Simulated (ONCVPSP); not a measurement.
# An ONCV potential for Lu, from input to tests

Task: generate the file, and judge it by its errors in other configurations, its logarithmic derivatives, its ghosts and its cutoff.

Method: ONCVPSP 4.0.1, PBE, scalar-relativistic.

## 1. Starting point

Typed settings, in words:

| Quantity | Value |
| --- | --- |
| element | lutetium (Lu, Z = 71) |
| type | optimised norm-conserving Vanderbilt (ONCV) |
| frozen core | [Kr] 4d10 |
| valence charge | 25 |
| reference configuration | 4f14 5s2 5p6 5d1 6s2 |
| partial waves | 5s+6s: rc 2.10 bohr, ncon 3, nbas 6, qcut 6.8 1/bohr, 2 projectors; 5p: rc 1.90 bohr, ncon 4, nbas 8, qcut 5.6 1/bohr, 1 projector; 5d: rc 3.55 bohr, ncon 3, nbas 7, qcut 4.3 1/bohr, 2 projectors, debl 0.9 Ha; 4f: rc 1.20 bohr, ncon 3, nbas 7, qcut 13.2 1/bohr, 2 projectors, debl 3.4 Ha |
| local potential | polynomial inside 1.00 bohr (lpopt 2, dvloc0 4 Ha) |
| core correction | not asked for |

The outer shells as boxes (Hund's rule for the drawing; the calculation is spin-unpolarised):

```
[Kr] core
4d [↑↓][↑↓][↑↓][↑↓][↑↓]
4f [↑↓][↑↓][↑↓][↑↓][↑↓][↑↓][↑↓]
5s [↑↓]
5p [↑↓][↑↓][↑↓]
5d [↑ ][  ][  ][  ][  ]
6s [↑↓]
```

The nodes and maxima of the atom's own shells, from an earlier all-electron run, set the scale for the radii.

All-electron outer shells of the reference configuration (PBE, scalar-relativistic, ld1.x):

```csv
shell,level (eV),outermost node (bohr),outermost maximum (bohr)
4d,-191.92,0.23,0.48
5s,-61.06,0.57,1.04
5p,-31.66,0.61,1.19
4f,-9.62,–,0.47
6s,-4.66,1.41,3.08
5d,-1.75,0.68,1.84
6p,-1.34,1.73,4.26
```

## 2. Generation

Lu.dat reads:

```
# ATOM AND REFERENCE CONFIGURATION
# atsym  z   nc   nv     iexc    psfile
  Lu 71.00    9    5        4      upf
#
#   n    l    f
    1    0    2.00
    2    0    2.00
    2    1    6.00
    3    0    2.00
    3    1    6.00
    3    2   10.00
    4    0    2.00
    4    1    6.00
    4    2   10.00
    4    3   14.00
    5    0    2.00
    5    1    6.00
    5    2    1.00
    6    0    2.00
#
# PSEUDOPOTENTIAL AND OPTIMIZATION
# lmax
    3
#
#   l,   rc,      ep,       ncon, nbas, qcut
    0    2.10    0.00    3    6    6.80
    1    1.90    0.00    4    8    5.60
    2    3.55    0.00    3    7    4.30
    3    1.20    0.00    3    7   13.20
#
# LOCAL POTENTIAL
# lloc, lpopt,  rc(5),   dvloc0
    4    2    1.00    4.00
#
# VANDERBILT-KLEINMAN-BYLANDER PROJECTORs
# l, nproj, debl
    0    2    3.10
    1    1    3.70
    2    2    0.90
    3    2    3.40
#
# MODEL CORE CHARGE
# icmod, fcfact, rcfact
    0    0.00    0.00
#
# LOG DERIVATIVE ANALYSIS
# epsh1, epsh2, depsh
   -4.00    5.00    0.02
#
# OUTPUT GRID
# rlmax, drl
    6.00    0.01
#
# TEST CONFIGURATIONS
# ncnf
    4
# nvcnf
#   n    l    f
    5
    4    3   14.00
    5    0    2.00
    5    1    6.00
    5    2    1.00
    6    0    1.00
#
    5
    4    3   14.00
    5    0    2.00
    5    1    6.00
    5    2    1.00
    6    0    0.00
#
    5
    4    3   14.00
    5    0    2.00
    5    1    6.00
    5    2    0.00
    6    0    0.00
#
    6
    4    3   14.00
    5    0    2.00
    5    1    6.00
    5    2    1.00
    6    0    0.00
    6    1    1.00
#
```

Run with:

```sh
$ oncvpsp.x < Lu.dat > Lu.out
```

What the program wrote to Lu.out (without the consistency checks and plot data):

```text
ONCVPSP  (Optimized Norm-Conservinng Vanderbilt PSeudopotential)
scalar-relativistic version 4.0.1

#   n    l    f        energy (Ha)
    1    0    2.00    -2.3242682E+03
    2    0    2.00    -3.9564222E+02
    2    1    6.00    -3.4802735E+02
    3    0    2.00    -8.9661796E+01
    3    1    6.00    -7.5375776E+01
    3    2   10.00    -5.8237787E+01
    4    0    2.00    -1.7849423E+01
    4    1    6.00    -1.3162819E+01
    4    2   10.00    -7.0527453E+00
    4    3   14.00    -3.5366993E-01
    5    0    2.00    -2.2438844E+00
    5    1    6.00    -1.1635432E+00
    5    2    1.00    -6.4294425E-02
    6    0    2.00    -1.7122821E-01

Reference configufation results
  iterations    40
  all-electron total energy (Ha)   -1.45633443D+04

Begin loop to  construct optimized pseudo wave functions
and semi-local pseudopoentials for all angular momenta

Calculating optimized projector #   1

 for l=   0

    Fraction of norm inside rc  0.977065
    Optimizing pswf for qcut=   6.81 a_B^-1,  ecut=  23.19 Ha
    Residual kinetic energy error=  1.10D-07 Ha

    Energy error per electron        Cutoff
         Ha          eV             Ha
         0.01000     0.27211        8.86
         0.00100     0.02721       13.22
         0.00010     0.00272       16.28
         0.00001     0.00027       18.68

Calculating optimized projector #   2

 for l=   0

    Fraction of norm inside rc  0.084952
    Optimizing pswf for qcut=   6.81 a_B^-1,  ecut=  23.19 Ha
    Residual kinetic energy error=  5.28D-08 Ha

    Energy error per electron        Cutoff
         Ha          eV             Ha
         0.01000     0.27211        3.76
         0.00100     0.02721       11.72
         0.00010     0.00272       15.52
         0.00001     0.00027       18.37

Calculating optimized projector #   1

 for l=   1

    Fraction of norm inside rc  0.854351
    Optimizing pswf for qcut=   5.60 a_B^-1,  ecut=  15.71 Ha
    Residual kinetic energy error=  3.24D-05 Ha

    Energy error per electron        Cutoff
         Ha          eV             Ha
         0.01000     0.27211        7.02
         0.00100     0.02721        8.92
         0.00010     0.00272       11.31
         0.00001     0.00027       45.39

   Wellstate for l =  2  n =  7
     eigenvalue =   0.8357
     asymptotic potential =   1.3357
     half-point radius =  6.5459

Calculating optimized projector #   1

 for l=   2

    Fraction of norm inside rc  0.728425
    Optimizing pswf for qcut=   4.29 a_B^-1,  ecut=   9.22 Ha
    Residual kinetic energy error=  4.06D-07 Ha

    Energy error per electron        Cutoff
         Ha          eV             Ha
         0.01000     0.27211        4.73
         0.00100     0.02721        6.16
         0.00010     0.00272        7.15
         0.00001     0.00027        8.22

Calculating optimized projector #   2

 for l=   2

    Fraction of norm inside rc  0.294323
    Optimizing pswf for qcut=   4.29 a_B^-1,  ecut=   9.22 Ha
    Residual kinetic energy error=  7.92D-06 Ha

    Energy error per electron        Cutoff
         Ha          eV             Ha
         0.01000     0.27211        5.59
         0.00100     0.02721        6.97
         0.00010     0.00272        8.25
         0.00001     0.00027        9.68

   Wellstate for l =  3  n =  6
     eigenvalue =   3.0463
     asymptotic potential =   3.5463
     half-point radius =  2.9592

Calculating optimized projector #   1

 for l=   3

    Fraction of norm inside rc  0.887559
    Optimizing pswf for qcut=  13.20 a_B^-1,  ecut=  87.16 Ha
    Residual kinetic energy error=  9.99D-05 Ha

    Energy error per electron        Cutoff
         Ha          eV             Ha
         0.01000     0.27211       70.83
         0.00100     0.02721       78.96
         0.00010     0.00272       89.56
         0.00001     0.00027      258.03

Calculating optimized projector #   2

 for l=   3

    Fraction of norm inside rc  0.069350
    Optimizing pswf for qcut=  13.20 a_B^-1,  ecut=  87.16 Ha
    Residual kinetic energy error=  1.85D-04 Ha

    Energy error per electron        Cutoff
         Ha          eV             Ha
         0.01000     0.27211       69.42
         0.00100     0.02721       79.97
         0.00010     0.00272      102.65
         0.00001     0.00027      220.54

Construct Vanderbilt / Kleinmman-Bylander projectors

B matrix Hermiticity error, ll=   0
   1   2    2.0843E-04

  Orthonormal projector coefficients  6.4843E+00  1.7365E+00

B matrix Hermiticity error, ll=   2
   1   2   -3.9976E-05

  Orthonormal projector coefficients  5.3758E+00 -3.7275E-01

B matrix Hermiticity error, ll=   3
   1   2   -7.6598E-04

  Orthonormal projector coefficients -2.5501E+01 -8.3406E+00

Pseudoatom total energy -258.220351

Diagnostic tests using Vanderbilt-Kleinman-Bylander pseudopotentials
  1 or more projectors used as specified by nproj input data

   l    rcore       rmatch      e in        delta e   norm test  slope test

   0   2.1098667   2.1739268  -2.2438844   0.0000014   1.0001794   1.0001653
   0   2.1098667   2.1739268  -0.1712282   0.0000023   1.0000293   1.0000128

   1   1.9058527   1.9637186  -1.1635432  -0.0000025   0.9999963   1.0000035

   2   3.5504168   3.6582151  -0.0642944  -0.0000039   1.0000133   0.9999747
   2   3.5504168   3.6582151   0.8357056  -0.0000173   1.0000586   1.0000586

   3   1.2023885   1.2388957  -0.3536699  -0.0000995   1.0003156   1.0002577
   3   1.2023885   1.2388957   3.0463301  -0.0003175   1.0005162   1.0005162

 Testing for bound ghosts
   n   l    E NL Schr. Eq   E Basis Diag.   E Cutoff

   1   0       -2.243883       -2.243114     29.07
   2   0       -0.171226       -0.147705     29.07

   2   1       -1.163546       -1.163490     61.50

   3   2       -0.064298       -0.063714     20.48

   4   3       -0.353769       -0.352380    205.25

 Testing for highly-localized positive-energy ghosts
       l    <radius>/rc     E Basis Diag.   E Cutoff

       2        0.724066        8.304548     20.48  WARNING - GHOST(+)

Test configuration 0

   n   l     f        eae           eps        diff
   1   0  2.0000-2324.26820613
   2   0  2.0000 -395.64221708
   2   1  6.0000 -348.02734846
   3   0  2.0000  -89.66179606
   3   1  6.0000  -75.37577554
   3   2 10.0000  -58.23778677
   4   0  2.0000  -17.84942303
   4   1  6.0000  -13.16281919
   4   2 10.0000   -7.05274527
   4   3 14.0000   -0.35366993   -0.35376942   -9.95D-05
   5   0  2.0000   -2.24388440   -2.24388296    1.43D-06
   5   1  6.0000   -1.16354316   -1.16354566   -2.50D-06
   5   2  1.0000   -0.06429442   -0.06429833   -3.91D-06
   6   0  2.0000   -0.17122821   -0.17122593    2.29D-06

    Total energies and differences
      AE_ref= -1.45633443D+04  AE_tst= -1.45633443D+04  dif=  0.00D+00
      PS_ref= -2.58220351D+02  PS_tst= -2.58220351D+02  dif= -7.43D-10
      PSP excitation error=  7.43D-10

Test configuration 1

   n   l     f        eae           eps        diff
   1   0  2.0000-2324.51635311
   2   0  2.0000 -395.88900639
   2   1  6.0000 -348.27421229
   3   0  2.0000  -89.90819034
   3   1  6.0000  -75.62217856
   3   2 10.0000  -58.48417305
   4   0  2.0000  -18.09594391
   4   1  6.0000  -13.40936529
   4   2 10.0000   -7.29926503
   4   3 14.0000   -0.60010037   -0.60268987   -2.59D-03
   5   0  2.0000   -2.49061525   -2.49227774   -1.66D-03
   5   1  6.0000   -1.41031480   -1.41138300   -1.07D-03
   5   2  1.0000   -0.28920603   -0.28944108   -2.35D-04
   6   0  1.0000   -0.37522948   -0.37538858   -1.59D-04

    Total energies and differences
      AE_ref= -1.45633443D+04  AE_tst= -1.45630736D+04  dif=  2.71D-01
      PS_ref= -2.58220351D+02  PS_tst= -2.57949535D+02  dif=  2.71D-01
      PSP excitation error= -1.06D-04

Test configuration 2

   n   l     f        eae           eps        diff
   1   0  2.0000-2324.81237825
   2   0  2.0000 -396.18303970
   2   1  6.0000 -348.56837581
   3   0  2.0000  -90.20111884
   3   1  6.0000  -75.91512588
   3   2 10.0000  -58.77716856
   4   0  2.0000  -18.38923957
   4   1  6.0000  -13.70277486
   4   2 10.0000   -7.59274822
   4   3 14.0000   -0.89339711   -0.89917025   -5.77D-03
   5   0  2.0000   -2.78461510   -2.78811576   -3.50D-03
   5   1  6.0000   -1.70270275   -1.70502971   -2.33D-03
   5   2  1.0000   -0.55354634   -0.55348877    5.76D-05

    Total energies and differences
      AE_ref= -1.45633443D+04  AE_tst= -1.45625856D+04  dif=  7.59D-01
      PS_ref= -2.58220351D+02  PS_tst= -2.57460876D+02  dif=  7.59D-01
      PSP excitation error= -7.72D-04

Test configuration 3

psatom: WARNING lschvkbb convergence error n,l,iter=   3   2   3
ea(ii),et,emin,emax -6.429833E-02 -7.072817E-02 -7.072817E-02 -7.072817E-02
run_config: WARNING for fully non-local PS atom, stg. 1
 WARNING no output for configuration 4

Test configuration 4

   n   l     f        eae           eps        diff
   1   0  2.0000-2324.57029115
   2   0  2.0000 -395.94234827
   2   1  6.0000 -348.32754855
   3   0  2.0000  -89.96124717
   3   1  6.0000  -75.67523551
   3   2 10.0000  -58.53725503
   4   0  2.0000  -18.14927155
   4   1  6.0000  -13.46274184
   4   2 10.0000   -7.35267963
   4   3 14.0000   -0.65351664   -0.65375964   -2.43D-04
   5   0  2.0000   -2.54481148   -2.54370675    1.10D-03
   5   1  6.0000   -1.46355282   -1.46182904    1.72D-03
   5   2  1.0000   -0.32998108   -0.32766743    2.31D-03
   6   1  1.0000   -0.24761357   -0.24939081   -1.78D-03

    Total energies and differences
      AE_ref= -1.45633443D+04  AE_tst= -1.45629175D+04  dif=  4.27D-01
      PS_ref= -2.58220351D+02  PS_tst= -2.57796136D+02  dif=  4.24D-01
      PSP excitation error=  2.57D-03
```

It took 7.5 s on 1 thread of Intel Xeon Platinum 8375C at 2.90GHz, shared host.

All-electron and pseudo partial waves u(r) = r·R(r), from the program's wave files:

```csv
r (bohr),4f AE,4f PS,5p AE,5p PS
0.178,0.4739,0.0453,0.2940,0.0531
0.355,1.1019,0.4715,-0.4504,0.1973
0.533,1.1733,1.1753,-0.2497,0.3989
0.710,1.0105,1.3678,0.3257,0.6098
0.888,0.8150,1.0027,0.7474,0.7866
1.065,0.6457,0.6645,0.9412,0.8949
1.243,0.5089,0.5087,0.9718,0.9254
1.420,0.4023,0.4021,0.9084,0.8863
1.598,0.3188,0.3187,0.8009,0.7960
1.775,0.2543,0.2543,0.6812,0.6810
1.953,0.2038,0.2037,0.5648,0.5648
2.130,0.1645,0.1644,0.4608,0.4608
2.308,0.1333,0.1333,0.3710,0.3710
2.485,0.1088,0.1088,0.2965,0.2965
2.662,0.0893,0.0892,0.2355,0.2355
2.840,0.0736,0.0735,0.1859,0.1859
3.018,0.0609,0.0608,0.1461,0.1461
3.195,0.0506,0.0506,0.1147,0.1147
3.373,0.0422,0.0422,0.0897,0.0897
3.550,0.0353,0.0353,0.0700,0.0700
3.728,0.0295,0.0295,0.0545,0.0545
3.905,0.0248,0.0248,0.0424,0.0424
4.083,0.0209,0.0208,0.0328,0.0328
4.260,0.0176,0.0176,0.0255,0.0255
4.438,0.0148,0.0148,0.0197,0.0197
4.615,0.0125,0.0125,0.0152,0.0152
```

## 3. The configuration tests of the same run

1 test gave no usable energy difference (4f14 5s2 5p6 5d0 6s0).

Energies count from the reference configuration 4f14 5s2 5p6 5d1 6s2; the error is all-electron less pseudo.

| valence configuration | charge | ΔE all-electron (eV) | error AE − PS (meV) |
| --- | --- | --- | --- |
| 4f14 5s2 5p6 5d1 6s1 | +1 | 7.366 | -2.9 |
| 4f14 5s2 5p6 5d1 6s0 | +2 | 20.645 | -21 |
| 4f14 5s2 5p6 5d1 6s0 6p1 | +1 | 11.613 | +70 |

## 4. Logarithmic derivatives

Taken from the files of the generation run. The phase is arctan(r·R′/R) of the radial function R, unwrapped, with energies in Ha. A pole is an energy at which the radial function vanishes at the test radius. The pseudo phase is shifted by a multiple of π to meet the all-electron one at the reference energy. Levels narrower than the energy grid can be missing from the poles. The last column is the largest difference on the grid between −0.5 and +0.5 Ha.

| channel | radius (bohr) | reference (Ha) | poles AE | poles PS | window around the reference with phases within 0.05 rad (Ha) | largest difference near zero (rad) |
| --- | --- | --- | --- | --- | --- | --- |
| s | 2.14 | -0.17 | -2.10, 3.43 | -2.10, 3.29 | below 4.4 | 0.001 |
| p | 1.93 | -1.16 | -0.54 | -0.56, 4.03 | below 0.6 | 0.027 |
| d | 3.59 | -0.06 | 0.08, 1.61, 4.20 | 0.08, 1.64 | below 2.2 | 0.003 |
| f | 1.22 | -0.35 | 0.24 | 0.24 | the whole range | 0.000 |

Phases (rad) along the scan:

```
E (Ha)    p AE    p PS    d AE    d PS
 -3.98   1.292   1.291   1.461   1.461
 -3.50   1.252   1.251   1.453   1.453
 -3.02   1.189   1.186   1.442   1.442
 -2.54   1.069   1.064   1.429   1.429
 -2.06   0.743   0.733   1.411   1.411
 -1.58  -0.475  -0.484   1.383   1.383
 -1.10  -1.314  -1.314   1.335   1.335
 -0.62  -1.548  -1.551   1.217   1.218
 -0.14  -1.668  -1.679  -0.406  -0.405
  0.34  -1.767  -1.794  -1.963  -1.960
  0.82  -1.882  -1.959  -4.274  -4.274
  1.30  -2.069  -2.351  -4.631  -4.628
  1.78  -2.487  -3.504  -4.751  -4.740
  2.26  -3.406  -4.252  -4.912  -4.847
  2.74  -4.083  -4.487  -6.824  -5.161
  3.22  -4.349  -4.599  -7.695  -7.305
  3.70  -4.476  -4.671  -7.799  -7.679
  4.18  -4.550  -4.731  -7.852  -7.767
  4.66  -4.601  -4.791  -7.901  -7.811
```

## 5. Plane-wave cutoff and ghosts

Read off the output, the cutoffs (Ha) at which the residual kinetic energy of the hardest occupied pseudo-wave falls to 1 and 0.1 mHa per electron: 79 Ha and 90 Ha.

The program's own ghost test: no bound ghost flagged; GHOST(+) flagged for d at 226.0 eV.

Cutoff (Ha) at which the first wave of each channel reaches a given error (Ha per electron):

```csv
error,s,p,d,f
1.0e-02,8.9,7.0,4.7,70.8
3.2e-03,11.3,8.1,5.4,75.2
1.0e-03,13.2,8.9,6.2,79.0
3.2e-04,14.9,9.8,6.6,82.6
1.0e-04,16.3,11.3,7.2,89.6
3.2e-05,17.6,16.4,7.7,168.4
1.0e-05,18.7,45.4,8.2,258.0
```

## 6. Results

| quantity | value |
| --- | --- |
| cutoffs for 1 and 0.1 mHa per electron, occupied waves | 79 Ha and 90 Ha |
| bound ghosts | none found |
| GHOST(+) flags | d at 226 eV |
| largest test error (AE − PS) | +70 meV, for 4f14 5s2 5p6 5d1 6s0 6p1 (1 test unsolved) |
| largest phase difference near zero energy, channels read | 0.027 rad |

By total energies transferability is fair where solved: the largest error is 70 meV on 11.6 eV, for 4f14 5s2 5p6 5d1 6s0 6p1. Of the tests 1 gave no usable energy difference, which is a warning in itself. By its cutoff, 79 Ha for the looser tolerance, it is very hard. At the looser tolerance the 4f wave is the slowest; 5s needs 13 Ha. The program's ghost test flags no bound state. Near zero energy the phases of the channels with partial waves agree within 0.027 rad. The program also flags highly localised states, GHOST(+) (d). All of this concerns the isolated atom, not yet a solid.
